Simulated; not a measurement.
# RPA@PBE0/def2-SVP run of CH4ClGa (SMILES [CH3][GaH][Cl])

Aim: the vertical singlet–triplet gap of CH4ClGa at RPA@PBE0/def2-SVP, from 2 runs. 

Program for the calculation: unnamed code.

62 further runs of the same task are left out: 62 set aside as unsound or not needed. Runs told in other sessions of the task aren't counted.

## Step 1: Starting point

CH4ClGa has 7 atoms, charge 0, and is taken as a singlet. SMILES: `[CH3][GaH][Cl]`. The shape is that of a PBE0-D4/def2-TZVP optimisation.

Bond lengths: C1–Ga2 1.952 Å, Ga2–Cl3 2.160 Å, C1–H4 1.093 Å, C1–H5 1.089 Å, C1–H6 1.093 Å, Ga2–H7 1.560 Å. Angles: C1–Ga2–Cl3 116.2°, C1–Ga2–H7 130.1°, Cl3–Ga2–H7 113.7°, Ga2–C1–H4 110.2°, Ga2–C1–H5 110.9°, Ga2–C1–H6 109.9°, H4–C1–H5 109.3°, H4–C1–H6 107.4°, H5–C1–H6 109.1°.

## Step 2: A single-point energy at RPA@PBE0/def2-SVP

File run.yaml:

```yaml
crystal:
  periodic: [false, false, false]
  atoms:
    - symbol: C
      position_ang: [-0.730500, 0.588300, -0.200700]
    - symbol: Ga
      position_ang: [0.846300, -0.538100, 0.035700]
    - symbol: Cl
      position_ang: [0.865000, -1.794800, 1.792800]
    - symbol: H
      position_ang: [-0.435900, 1.637200, -0.283800]
    - symbol: H
      position_ang: [-1.418300, 0.473600, 0.636300]
    - symbol: H
      position_ang: [-1.245900, 0.318700, -1.126000]
    - symbol: H
      position_ang: [2.119300, -0.684800, -0.854300]
basis:
  gaussian: {orbitals: def2-SVP}
hamiltonian: {xc: {name: PBE0}}
accuracy: high
correlation: {method: rpa, frozen_orbitals: {C: 1, Cl: 5, Ga: 9, H: 0}}
```

Command:

```bash
$ dft run run.yaml --threads 1 --pin off --max-ram 3480MiB --events-out events.jsonl --progress --plain --runs-dir runs
```

Output:

```text
Warning: RAYON_NUM_THREADS=1 ignored (pool sized by the plan → 1); use --threads N
Functional definition: PBE0
  name "PBE0"
  parameter a = 0.25
  parameter kappa = 0.804
  parameter beta = 0.06672455060314922
  exchange = (1 - a)*pbe_x(kappa = kappa, mu = beta*pi^2/3) + a*exact_x
  correlation = pbe_c(beta = beta)
1770 factors; integrals over basis functions are off by at most 8.8e-9 eV
mean field evaluation 1: about -65975.5288 eV, gradient 4.7e1 eV
mean field evaluation 2: about -65975.6377 eV, gradient 4.7e1 eV
mean field evaluation 4: about -65980.5994 eV, gradient 4.0e0 eV
mean field evaluation 8: about -65980.6343 eV, gradient 8.1e-2 eV
mean field evaluation 16: about -65980.6344 eV, gradient 4.7e-6 eV
mean field -65980.63435554 eV, -2424.7435892859 hartree, gradient 2.3e-8 eV, S^2 0.000000; 0 other end points of the search recorded, 0 dependent functions left out
15 core orbitals not correlated: weight in the atoms' cores, before any rotation towards them, 1.000 or more for the frozen orbitals, at most 0.000 for the correlated occupied ones
reference -65921.29044708 eV, -2422.5627408746 hartree; 14, 14 occupied and 55, 55 virtual orbitals, 1770 factors
Total energy: -65940.46932924 eV, -2423.2675517943 hartree
```

It took 6.6 s on 1 thread of Intel Xeon 6975P-C (Granite Rapids), shared host; peak memory 0.29 GiB.

## Step 3: The triplet, same level

File input.yaml:

```yaml
crystal:
  periodic: [false, false, false]
  atoms:
    - {symbol: C, position_ang: [-0.730500, 0.588300, -0.200700]}
    - {symbol: Ga, position_ang: [0.846300, -0.538100, 0.035700]}
    - {symbol: Cl, position_ang: [0.865000, -1.794800, 1.792800]}
    - {symbol: H, position_ang: [-0.435900, 1.637200, -0.283800]}
    - {symbol: H, position_ang: [-1.418300, 0.473600, 0.636300]}
    - {symbol: H, position_ang: [-1.245900, 0.318700, -1.126000]}
    - {symbol: H, position_ang: [2.119300, -0.684800, -0.854300]}
basis:
  gaussian: {orbitals: def2-SVP}
magnetization: {spin_polarized: true, initial_magnetization: 2}
hamiltonian: {xc: pbe0}
correlation: {method: rpa, frozen_orbitals: {C: 1, Cl: 5, Ga: 9, H: 0}}
accuracy: high
```

Command:

```bash
$ dft run input.yaml --threads 1 --pin off --max-ram 3480MiB --events-out events.jsonl --progress --plain --runs-dir runs
```

Output, cut to the lines that bear on the results:

```text
Warning: RAYON_NUM_THREADS=1 ignored (pool sized by the plan → 1); use --threads N
[... 2 set-up lines as earlier in the session ...]
[...]
1770 factors; integrals over basis functions are off by at most 8.8e-9 eV
[...]
mean field -65975.57224456 eV, -2424.5575601386 hartree, gradient 7.5e-8 eV, S^2 2.005740; 6 other end points of the search recorded, 0 dependent functions left out
15 core orbitals not correlated: weight in the atoms' cores, before any rotation towards them, 1.000 or more for the frozen orbitals, at most 0.000 for the correlated occupied ones
reference -65915.39817044 eV, -2422.3462037022 hartree; 15, 13 occupied and 54, 56 virtual orbitals, 1770 factors
Total energy: -65935.31041015 eV, -2423.0779650143 hartree
```

Run time: 15 s. Hardware: 1 thread of Intel Xeon 6975P-C (Granite Rapids), shared host; peak memory 0.6 GiB.

## Step 4: Results

At RPA@PBE0/def2-SVP, 15 core orbitals frozen:

| quantity | value |
| --- | --- |
| singlet: total energy | -2423.26755 Eh |
| singlet: RPA correlation energy (valence) | -704.8 mEh |
| triplet: total energy | -2423.07797 Eh |
| triplet: RPA correlation energy (valence) | -731.8 mEh |
| triplet: ⟨S²⟩ of the reference determinant | 2.006 |
| vertical energy of the triplet above the singlet | 5.159 eV |

In words: At this shape the triplet lies 5.16 eV (498 kJ/mol) above the singlet.
